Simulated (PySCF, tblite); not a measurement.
# C2H11AsSSi2: geometry, infrared bands and NMR shifts

Aim: predict the infrared bands and NMR shifts of C2H11AsSSi2 (`CS[SiH2][As](C)[SiH3]`).

Computed with tblite 0.8.0 and PySCF 2.14.0, with density-fitted response routines of our own, on a single molecule in the gas phase. Atoms count from 0, in the outputs and in this text.

## (1) The starting structure

17 atoms, charge 0, multiplicity 1; geometry from: force field or distance geometry start.

Bonds of the start (Å): C0–S1 1.83, S1–Si2 2.14, Si2–As3 2.32, As3–C4 1.96, As3–Si5 2.32, C0–H6 1.11, C0–H7 1.11, C0–H8 1.11, Si2–H9 1.46, Si2–H10 1.48, C4–H11 1.11, C4–H12 1.11, C4–H13 1.10, Si5–H14 1.48, Si5–H15 1.46, Si5–H16 1.47.

## (2) Geometry optimisation with GFN2-xTB

The job: settings as JSON, then the geometry in Å.

```
{"job": {"kind": "relax", "xc": "GFN2-xTB", "basis": "xTB"}, "charge": 0, "multiplicity": 1}
C      3.018900    -0.327200     0.817200
S      2.152400     1.276100     0.619900
Si     0.774600     0.542500    -0.841400
As    -0.668200    -1.003300     0.110000
C     -1.965500    -0.911600    -1.357600
Si    -1.766700     0.610700     1.368700
H      3.440300    -0.645700    -0.156500
H      3.841600    -0.201700     1.554200
H      2.312000    -1.097600     1.198800
H      1.492600    -0.082200    -1.951000
H     -0.020300     1.675900    -1.365100
H     -1.553200    -1.438500    -2.247800
H     -2.182300     0.146600    -1.625200
H     -2.904800    -1.405300    -1.061700
H     -0.884500     1.065400     2.463500
H     -2.099000     1.761100     0.528400
H     -2.995000     0.046700     1.935800
```

Command:

```bash
> OMP_NUM_THREADS=1 python probes_run.py task.json out
```

One launch serves the whole session: the jobs run in the order shown.

What it wrote:

```text
step      E/eV     max force
  0    -516.63034    0.829
  1    -516.68440    0.462
  2    -516.71058    0.303
  3    -516.71789    0.286
  4    -516.73574    0.374
  5    -516.74308    0.347
  6    -516.75318    0.280
  7    -516.75757    0.185
  8    -516.76212    0.201
  9    -516.76613    0.231
 10    -516.76995    0.162
 11    -516.77244    0.133
 12    -516.77433    0.132
 13    -516.77657    0.141
 14    -516.77937    0.137
 15    -516.78196    0.136
 16    -516.78388    0.126
 17    -516.78552    0.120
 18    -516.78746    0.141
 19    -516.78976    0.176
 20    -516.79192    0.153
 21    -516.79346    0.080
 22    -516.79439    0.062
 23    -516.79505    0.072
 24    -516.79572    0.104
 25    -516.79644    0.108
 26    -516.79713    0.082
 27    -516.79765    0.048
 28    -516.79797    0.039
 29    -516.79821    0.045
 30    -516.79848    0.050
 31    -516.79881    0.048
 32    -516.79915    0.045
 33    -516.79942    0.033
 34    -516.79964    0.038
 35    -516.79985    0.040
 36    -516.80004    0.039
 37    -516.80020    0.032
 38    -516.80033    0.028
 39    -516.80049    0.043
 40    -516.80074    0.064
 41    -516.80110    0.078
 42    -516.80151    0.071
 43    -516.80186    0.047
 44    -516.80214    0.062
 45    -516.80238    0.057
 46    -516.80259    0.047
 47    -516.80279    0.038
 48    -516.80297    0.038
 49    -516.80318    0.051
 50    -516.80342    0.057
 51    -516.80363    0.044
 52    -516.80375    0.024
 53    -516.80382    0.017
 54    -516.80386    0.016
 55    -516.80390    0.019
 56    -516.80395    0.019
 57    -516.80401    0.018
 58    -516.80405    0.016
 59    -516.80410    0.017
 60    -516.80416    0.023
 61    -516.80423    0.026
 62    -516.80429    0.019
 63    -516.80433    0.015
 64    -516.80439    0.018
 65    -516.80446    0.031
 66    -516.80456    0.041
 67    -516.80468    0.038
 68    -516.80477    0.020
 69    -516.80483    0.019
 70    -516.80490    0.025
 71    -516.80503    0.041
 72    -516.80521    0.045
 73    -516.80538    0.033
 74    -516.80549    0.026
 75    -516.80558    0.024
 76    -516.80570    0.041
 77    -516.80590    0.052
 78    -516.80619    0.056
 79    -516.80649    0.042
 80    -516.80668    0.037
 81    -516.80672    0.037
 82    -516.80683    0.026
 83    -516.80687    0.017
 84    -516.80691    0.017
 85    -516.80694    0.017
 86    -516.80700    0.024
 87    -516.80705    0.022
 88    -516.80712    0.022
 89    -516.80719    0.022
 90    -516.80729    0.025
 91    -516.80741    0.026
 92    -516.80754    0.027
 93    -516.80766    0.028
 94    -516.80777    0.038
 95    -516.80793    0.032
 96    -516.80827    0.034
 97    -516.80871    0.043
 98    -516.80910    0.058
 99    -516.80930    0.064
100    -516.80960    0.039
101    -516.80979    0.040
102    -516.81023    0.046
103    -516.81040    0.034
104    -516.81055    0.041
105    -516.81070    0.033
106    -516.81087    0.034
107    -516.81110    0.033
108    -516.81128    0.055
109    -516.81152    0.033
110    -516.81163    0.030
111    -516.81175    0.027
112    -516.81190    0.030
113    -516.81204    0.023
114    -516.81213    0.023
115    -516.81216    0.024
116    -516.81220    0.024
117    -516.81226    0.021
118    -516.81240    0.033
119    -516.81263    0.043
120    -516.81287    0.039
121    -516.81289    0.077
122    -516.81307    0.030
123    -516.81320    0.018
124    -516.81325    0.015
125    -516.81335    0.015
126    -516.81338    0.014
127    -516.81341    0.014
128    -516.81346    0.015
129    -516.81348    0.018
130    -516.81353    0.016
131    -516.81357    0.020
132    -516.81360    0.018
133    -516.81365    0.019
134    -516.81370    0.023
135    -516.81375    0.018
136    -516.81379    0.011
137    -516.81382    0.016
138    -516.81387    0.026
139    -516.81394    0.029
140    -516.81404    0.021
141    -516.81412    0.017
142    -516.81417    0.016
143    -516.81423    0.022
144    -516.81430    0.024
145    -516.81438    0.023
146    -516.81446    0.021
147    -516.81453    0.018
148    -516.81460    0.024
149    -516.81469    0.023
150    -516.81478    0.024
151    -516.81483    0.019
152    -516.81485    0.013
153    -516.81487    0.008
```

Relaxation path: (not every step is listed)

```
step  energy from step 0 (eV)  largest force (eV/Å)
   0                   0.0000                0.8293
   1                  -0.0541                0.4625
   2                  -0.0802                0.3026
   3                  -0.0875                0.2861
   4                  -0.1054                0.3744
   5                  -0.1127                0.3470
   6                  -0.1228                0.2805
   7                  -0.1272                0.1855
   8                  -0.1318                0.2011
  22                  -0.1640                0.0619
  36                  -0.1697                0.0395
  50                  -0.1731                0.0566
  64                  -0.1740                0.0181
  78                  -0.1758                0.0558
  92                  -0.1772                0.0266
 106                  -0.1805                0.0344
 120                  -0.1825                0.0393
 134                  -0.1834                0.0230
 148                  -0.1843                0.0243
 149                  -0.1843                0.0227
 150                  -0.1844                0.0236
 151                  -0.1845                0.0190
 152                  -0.1845                0.0126
 153                  -0.1845                0.0079
```

Distances of close pairs at the start and the end, largest changes first:

```
  bond  before (Å)  after (Å)  change (Å)
 C0–H7       1.112      1.085      -0.027
C4–H12       1.113      1.090      -0.023
C4–H11       1.114      1.091      -0.023
 C0–H8       1.113      1.091      -0.022
 C0–H6       1.108      1.088      -0.020
S1–Si2       2.138      2.155      +0.017
 C0–S1       1.833      1.818      -0.015
As3–C4       1.961      1.976      +0.015
```

The final coordinates are the input of the step that follows.

## (3) Vibrational analysis with GFN2-xTB

The job: settings as JSON, then the geometry in Å.

```
{"job": {"kind": "ir", "xc": "GFN2-xTB", "basis": "xTB"}, "charge": 0, "multiplicity": 1}
C      2.770792    -0.295431     1.009953
S      2.466993     1.247874     0.097919
Si     0.804111     0.624681    -1.122447
As    -0.531289    -0.941880    -0.050074
C     -1.934203    -0.909159    -1.440901
Si    -1.586117     0.486554     1.461538
H      2.879442    -1.121835     0.310498
H      3.691835    -0.160330     1.567392
H      1.945069    -0.481443     1.698340
H      1.398616     0.033606    -2.334770
H      0.218529     1.911384    -1.508923
H     -1.560302    -1.362963    -2.359372
H     -2.261996     0.104638    -1.668660
H     -2.800070    -1.485390    -1.113517
H     -0.655857     0.934498     2.502720
H     -2.173856     1.671994     0.820037
H     -2.678695    -0.244769     2.120357
```

What it wrote:

```text
mode    cm-1     km/mol
  1      35.5      1.25
  2      39.0      4.39
  3      73.0      0.79
  4      88.1      0.75
  5     112.8      1.68
  6     142.2      0.29
  7     155.1      0.45
  8     163.1      1.26
  9     173.5      0.66
 10     210.5      3.55
 11     345.8      2.40
 12     361.4      9.97
 13     402.9     43.48
 14     455.8     22.39
 15     470.5     17.90
 16     510.5     32.87
 17     568.9     27.79
 18     581.9     14.53
 19     673.2    526.55
 20     728.0     33.68
 21     773.5    556.53
 22     789.1    289.32
 23     794.5    104.70
 24     806.1    189.67
 25     819.2     45.22
 26     827.9     28.44
 27     944.3      0.32
 28     956.3      0.37
 29    1316.8      2.40
 30    1323.0      1.07
 31    1439.5      6.79
 32    1457.5      8.97
 33    1466.8      0.41
 34    1471.8      5.16
 35    2149.6    332.94
 36    2186.3    197.75
 37    2190.6    286.81
 38    2224.3    234.57
 39    2227.0    351.81
 40    2956.4     19.01
 41    2972.4     39.52
 42    2974.3     38.06
 43    2983.2     18.28
 44    2995.8      7.92
 45    3055.0      2.29
```

Which atoms move in the most intense modes:

```
cm⁻¹  km/mol                         atoms
 673   526.5             H9 51 %, H10 31 %
 774   556.5  H15 32 %, H14 30 %, H16 12 %
 789   289.3  H14 48 %, H16 28 %, H15 15 %
2150   332.9                       H9 93 %
2186   197.8                      H15 93 %
2191   286.8                      H16 95 %
2224   234.6            H14 56 %, H10 40 %
2227   351.8            H10 53 %, H14 41 %
```

## (4) Nuclear shieldings: PBE0/pcSseg-1

Settings changed since step 3:

```diff
@@ -1,2 +1,2 @@
-{"job": {"kind": "ir", "xc": "GFN2-xTB", "basis": "xTB"}, "charge": 0, "multiplicity": 1}
+{"job": {"kind": "nmr", "xc": "PBE0", "basis": "pcSseg-1"}, "charge": 0, "multiplicity": 1}
 C      2.770792    -0.295431     1.009953
```

Method: GIAO PBE0/pcSseg-1 NMR shielding, non-relativistic, gas phase.

What it wrote:

```text
coarse grid: 64024 points
cycle   1  E = -3294.8331713296  dE = -6.523e-01  |g| = 7.318e-01  |ddm| = 3.796e+00
cycle   2  E = -3294.8296215553  dE =  3.550e-03  |g| = 5.791e-01  |ddm| = 7.884e-01
cycle   3  E = -3294.8706135370  dE = -4.099e-02  |g| = 1.271e-01  |ddm| = 5.642e-01
cycle   4  E = -3294.8742738733  dE = -3.660e-03  |g| = 3.055e-02  |ddm| = 1.714e-01
cycle   5  E = -3294.8745444210  dE = -2.705e-04  |g| = 5.975e-03  |ddm| = 3.665e-02
cycle   6  E = -3294.8745532887  dE = -8.868e-06  |g| = 1.560e-03  |ddm| = 8.914e-03
final grid: 130184 points
cycle   7  E = -3294.8745258659  dE =  3.256e-07  |g| = 1.975e-03  |ddm| = 5.141e-03
cycle   8  E = -3294.8745250756  dE =  7.903e-07  |g| = 2.644e-03  |ddm| = 5.876e-03
cycle   9  E = -3294.8745270204  dE = -1.945e-06  |g| = 1.267e-04  |ddm| = 3.163e-03
cycle  10  E = -3294.8745270251  dE = -4.717e-09  |g| = 3.866e-05  |ddm| = 2.278e-04
cycle  11  E = -3294.8745270254  dE = -3.101e-10  |g| = 2.753e-06  |ddm| = 3.811e-05
converged SCF energy = -3294.8745270254

GIAO shielding tensors (ppm)
atom      isotropic    diamagn.    paramagn.     s11        s22        s33       span
  0 C      171.009     252.325     -81.316    160.942    169.051    183.035     22.094
  1 S      721.296    1058.260    -336.964    610.467    669.392    884.029    273.562
  2 Si     365.608     879.984    -514.376    301.804    358.361    436.660    134.856
  3 As    1907.291    2881.288    -973.997   1713.721   1849.297   2158.854    445.133
  4 C      186.786     247.939     -61.153    178.152    186.911    195.295     17.143
  5 Si     424.297     880.420    -456.123    376.820    420.592    475.480     98.660
  6 H       29.723      30.977      -1.254     25.093     27.727     36.349     11.257
  7 H       29.757      28.684       1.073     23.700     26.691     38.879     15.179
  8 H       29.752      32.614      -2.862     23.279     30.755     35.222     11.943
  9 H       26.263      29.360      -3.097     20.833     25.456     32.499     11.666
 10 H       26.718      29.490      -2.772     22.703     25.222     32.229      9.526
 11 H       30.808      29.443       1.365     24.361     27.515     40.549     16.187
 12 H       30.645      30.070       0.576     24.181     28.595     39.160     14.979
 13 H       30.590      28.940       1.651     24.344     27.072     40.355     16.010
 14 H       27.508      29.223      -1.716     22.979     26.089     33.454     10.475
 15 H       27.692      29.236      -1.545     23.740     25.438     33.897     10.157
 16 H       27.613      29.101      -1.488     23.488     24.936     34.416     10.929
```

Run time: 1.8 min. Hardware: 1 thread of Intel Xeon at 2.50GHz, shared host; peak memory 1 GiB.

The references, computed at this level on geometries of the same kind, shield at (ppm): 1H TMS 31.72, 13C TMS 186.9, 29Si TMS 349.2, 33S CS2 504, 75As AsH3 1989. Their shielding less the atom's gives the shift. The references are single molecules in the gas phase. Shifts against hydride references such as AlH4− lie on their own scale. Atoms listed in one row are averaged.

```
        atoms                               environment  σ (ppm)  δ (ppm)
           C0                 methyl carbon bonded to S    171.0     15.9
           C4                methyl carbon bonded to As    186.8      0.1
      H9, H10     hydrogen on a silicon bonded to As, S    26.49     5.23
H14, H15, H16        hydrogen on a silicon bonded to As    27.60     4.11
   H6, H7, H8   hydrogen on a methyl carbon bonded to S    29.74     1.97
H11, H12, H13  hydrogen on a methyl carbon bonded to As    30.68     1.04
           S1                    sulfur bonded to C, Si      721     -218
          Si2              silicon bonded to As, S, 2 H    365.6    -16.5
          Si5                 silicon bonded to As, 3 H    424.3    -75.1
          As3                 arsenic bonded to C, 2 Si     1907       81
```

Charges from the same density, by scheme (e):

```
atoms  Mulliken    IAO  Hirshfeld  ESP fit
   C0     -0.41  -0.49      -0.12    -0.37
   S1     -0.31  -0.17      -0.11    -0.28
  Si2      0.50   0.45       0.23     0.39
  As3     -0.49   0.00       0.05    -0.20
   C4     -0.41  -0.59      -0.16    -0.26
  Si5      0.42   0.37       0.23     0.27
```

Mayer bond orders: C0–S1 1.00, S1–Si2 0.96, Si2–As3 0.90, As3–C4 1.02, As3–Si5 0.89.

## (5) Outcome

| quantity | value |
| --- | --- |
| strongest single infrared mode (GFN2-xTB) | 774 cm⁻¹, 557 km/mol |
| zero-point energy (GFN2-xTB) | 72.0 kcal/mol |
| 13C shifts against TMS (PBE0/pcSseg-1) | 15.9, 0.1 ppm |
| 1H shifts against TMS (PBE0/pcSseg-1, means over atoms taken as alike) | 5.23, 4.11, 1.97, 1.04 ppm |
| 33S shifts against CS2 (PBE0/pcSseg-1) | -218 ppm |
| 29Si shifts against TMS (PBE0/pcSseg-1) | -16.5, -75.1 ppm |
| 75As shifts against AsH3 (PBE0/pcSseg-1) | 81 ppm |

In words: The optimisation took 153 steps and gained 0.185 eV; among the close pairs (by a distance rule), C0–H7 changed most, from 1.112 to 1.085 Å. All 45 modes are real, so the xTB geometry is a minimum. The strongest single mode, at 774 cm⁻¹, is carried by H15, H14, H16. Unscaled tight-binding wavenumbers are off by several per cent, some by more. Its intensities can rank the bands wrongly. At PBE0/pcSseg-1: The largest span, 445 ppm, is at As3, where the paramagnetic term is -974 ppm. Spin-orbit coupling is left out, which matters for shieldings and couplings at and beside the heavy atoms.
